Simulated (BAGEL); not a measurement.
# C3H4B (SMILES BC1=C[CH]1) at UHF/def2-SVPD (density fitting with qzvpp-jkfit)

Aim: the energy change on altering one bond length of C3H4B at UHF/def2-SVPD (density fitting with qzvpp-jkfit), from 2 runs. 

Program for the calculation: BAGEL 1.2.2.

1 further run of the same task is left out (set aside as unsound or not needed).

## (1) Starting point

The species is C3H4B (8 atoms), meant as a doublet with charge 0. SMILES: `BC1=C[CH]1`. Geometry: relaxed at GFN2-xTB.

Bond lengths: B1–C2 1.479 Å, C2–C3 1.447 Å, C2–C4 1.446 Å, C3–C4 1.331 Å, B1–H5 1.173 Å, B1–H6 1.173 Å, C3–H7 1.064 Å, C4–H8 1.064 Å. Some angles: B1–C2–C3 152.5°, B1–C2–C4 152.7°, C3–C2–C4 54.8°, C2–C3–C4 62.6°, C2–C4–C3 62.6°, C2–B1–H5 119.5°, C2–B1–H6 119.6°, C2–C3–H7 149.3°, C4–C3–H7 148.1°, C2–C4–H8 149.1°.

## (2) The energy at UHF/def2-SVPD (density fitting with qzvpp-jkfit)

Input file input.json:

```json
{ "bagel" : [

{
  "title" : "molecule",
  "basis" : "def2-svpd.json",
  "df_basis" : "qzvpp-jkfit",
  "angstrom" : true,
  "geometry" : [
    { "atom" : "B", "xyz" : [   -0.800210,    1.269480,   -0.434340 ] },
    { "atom" : "C", "xyz" : [   -0.042990,    0.068090,   -0.020810 ] },
    { "atom" : "C", "xyz" : [    1.107340,   -0.807640,   -0.081610 ] },
    { "atom" : "C", "xyz" : [    0.124400,   -1.143380,    0.750880 ] },
    { "atom" : "H", "xyz" : [   -0.337820,    1.999830,   -1.226960 ] },
    { "atom" : "H", "xyz" : [   -1.855020,    1.478980,    0.034730 ] },
    { "atom" : "H", "xyz" : [    2.060660,   -1.038380,   -0.493720 ] },
    { "atom" : "H", "xyz" : [   -0.256360,   -1.826990,    1.471830 ] }
  ]
},
{ "title" : "uhf", "nopen" : 1 },
{ "title" : "print", "file" : "orbitals.molden", "orbitals" : true }

]}
```

The basis set def2-SVPD is read from a file made from the Basis Set Exchange's data (not shown).

On the command line:

```console
$ BAGEL_NUM_THREADS=1 BAGEL input.json > input.out
```

The program printed:

```text
* using 1 threads per process

  ===============================================================
  ===============================================================

  *** Geometry ***

  { "atom" : "B", "xyz" : [     -1.512178,      2.398970,     -0.820784 ] },
  { "atom" : "C", "xyz" : [     -0.081239,      0.128671,     -0.039325 ] },
  { "atom" : "C", "xyz" : [      2.092569,     -1.526218,     -0.154221 ] },
  { "atom" : "C", "xyz" : [      0.235082,     -2.160675,      1.418958 ] },
  { "atom" : "H", "xyz" : [     -0.638387,      3.779131,     -2.318618 ] },
  { "atom" : "H", "xyz" : [     -3.505480,      2.794867,      0.065630 ] },
  { "atom" : "H", "xyz" : [      3.894083,     -1.962254,     -0.932996 ] },
  { "atom" : "H", "xyz" : [     -0.484450,     -3.452511,      2.781356 ] },

  Number of auxiliary basis functions:      372

  Since a DF basis is specified, we compute 2- and 3-index integrals:
    o Being stored without compression. Storage requirement is 0.037 GB

  Number of basis functions:      112
  Number of electrons      :       27

    * METHOD: MOLECULE                             0.14

  *** Open-shell HF ***

  === Nuclear Repulsion ===
    87.1223947340

      * DIIS with orbital gradients will be used.

  === UHF iteration (def2-svpd.json) ===
      0       -140.26617135          0.02306334           0.07
      1       -140.36493477          0.00976533           0.08
      2       -140.37572670          0.00427024           0.08
      3       -140.37844386          0.00116243           0.08
      4       -140.37891073          0.00037114           0.08
      5       -140.37903260          0.00024224           0.08
      6       -140.37912809          0.00007080           0.08
      7       -140.37913811          0.00003517           0.08
      8       -140.37914070          0.00001673           0.08
      9       -140.37914170          0.00000718           0.08
     10       -140.37914186          0.00000214           0.08
     11       -140.37914187          0.00000112           0.08
     12       -140.37914187          0.00000042           0.08
     13       -140.37914187          0.00000035           0.08
     14       -140.37914187          0.00000031           0.08
     15       -140.37914188          0.00000026           0.08
     16       -140.37914188          0.00000011           0.08
     17       -140.37914188          0.00000004           0.08
     18       -140.37914188          0.00000002           0.08
     19       -140.37914188          0.00000001           0.08
    * SCF iteration converged.

    * S^2 (UHF) is 0.7566

    * Permanent dipole moment:
           (   -0.734393,     1.167057,    -0.398084) a.u.

    * METHOD: UHF                                  1.76

    * METHOD: PRINT                                0.02

  ===============================================================
```

Run time: 2.1 s. Hardware: 1 thread of Arm Neoverse V2, shared host; peak memory 0.12 GiB.

## (3) The distorted shape, same level

Input file job.json:

```json
{ "bagel" : [

{
  "title" : "molecule",
  "basis" : "def2-svpd.json",
  "df_basis" : "qzvpp-jkfit",
  "angstrom" : "true",
  "geometry" : [
    { "atom" : "B", "xyz" : [      -0.743091,       1.372031,      -0.542492 ] },
    { "atom" : "C", "xyz" : [       0.014129,       0.170641,      -0.128962 ] },
    { "atom" : "C", "xyz" : [       1.164459,      -0.705089,      -0.189762 ] },
    { "atom" : "C", "xyz" : [       0.181519,      -1.040829,       0.642728 ] },
    { "atom" : "H", "xyz" : [      -0.280701,       2.102381,      -1.335112 ] },
    { "atom" : "H", "xyz" : [      -1.797901,       1.581531,      -0.073422 ] },
    { "atom" : "H", "xyz" : [       2.117779,      -0.935829,      -0.601872 ] },
    { "atom" : "H", "xyz" : [      -0.256360,      -1.826990,       1.471830 ] }
  ]
},

{
  "title" : "uhf",
  "nopen" : 1
},

{
  "title" : "print",
  "file" : "orbitals.molden",
  "orbitals" : "true"
}

]}
```

The basis set def2-SVPD is read from a file made from the Basis Set Exchange's data (not shown).

On the command line:

```console
$ BAGEL_NUM_THREADS=1 BAGEL job.json > job.out
```

The program printed:

```text
* using 1 threads per process

  ===============================================================
  ===============================================================

  *** Geometry ***

  { "atom" : "B", "xyz" : [     -1.404238,      2.592763,     -1.025161 ] },
  { "atom" : "C", "xyz" : [      0.026700,      0.322465,     -0.243703 ] },
  { "atom" : "C", "xyz" : [      2.200509,     -1.332425,     -0.358598 ] },
  { "atom" : "C", "xyz" : [      0.343021,     -1.966882,      1.214580 ] },
  { "atom" : "H", "xyz" : [     -0.530448,      3.972924,     -2.522996 ] },
  { "atom" : "H", "xyz" : [     -3.397540,      2.988660,     -0.138747 ] },
  { "atom" : "H", "xyz" : [      4.002022,     -1.768461,     -1.137373 ] },
  { "atom" : "H", "xyz" : [     -0.484450,     -3.452511,      2.781356 ] },

  Number of auxiliary basis functions:      372

  Since a DF basis is specified, we compute 2- and 3-index integrals:
    o Being stored without compression. Storage requirement is 0.037 GB

  Number of basis functions:      112
  Number of electrons      :       27

    * METHOD: MOLECULE                             0.14

  *** Open-shell HF ***

  === Nuclear Repulsion ===
    86.5306193448

      * DIIS with orbital gradients will be used.

  === UHF iteration (def2-svpd.json) ===
      0       -140.24793108          0.02360374           0.08
      1       -140.35057565          0.01046196           0.08
      2       -140.36278896          0.00478278           0.08
      3       -140.36617705          0.00121371           0.08
      4       -140.36670525          0.00039442           0.08
      5       -140.36683976          0.00025971           0.08
      6       -140.36694094          0.00010038           0.08
      7       -140.36695864          0.00004564           0.08
      8       -140.36696212          0.00002204           0.08
      9       -140.36696340          0.00001041           0.08
     10       -140.36696371          0.00000616           0.08
     11       -140.36696381          0.00000188           0.08
     12       -140.36696382          0.00000079           0.08
     13       -140.36696382          0.00000033           0.08
     14       -140.36696382          0.00000025           0.08
     15       -140.36696382          0.00000021           0.08
     16       -140.36696382          0.00000021           0.08
     17       -140.36696382          0.00000020           0.08
     18       -140.36696382          0.00000017           0.08
     19       -140.36696382          0.00000008           0.08
     20       -140.36696382          0.00000005           0.08
     21       -140.36696382          0.00000002           0.08
     22       -140.36696382          0.00000001           0.08
    * SCF iteration converged.

    * S^2 (UHF) is 0.7568

    * Permanent dipole moment:
           (   -0.722861,     1.175986,    -0.411436) a.u.

    * METHOD: UHF                                  2.00

    * METHOD: PRINT                                0.02

  ===============================================================
```

Wall time 2.3 s (1 thread of Arm Neoverse V2, shared host); peak memory 0.12 GiB.

## (4) Results

Level: UHF/def2-SVPD (density fitting with qzvpp-jkfit).

| quantity | value |
| --- | --- |
| first shape: total energy | -140.37914 Eh |
| first shape: dipole moment | 3.65 D |
| first shape: ⟨S²⟩ | 0.757 |
| distorted shape: total energy | -140.36696 Eh |
| distorted shape: dipole moment | 3.66 D |
| distorted shape: ⟨S²⟩ | 0.757 |
| energy change with the C4–H8 bond stretched from 1.064 to 1.224 Å | 0.331 eV |

**Reading.** With the C4–H8 bond stretched from 1.064 to 1.224 Å the energy rises by 0.33 eV (32.0 kJ/mol). The first shape isn't relaxed at this level, so the change isn't measured from a minimum.
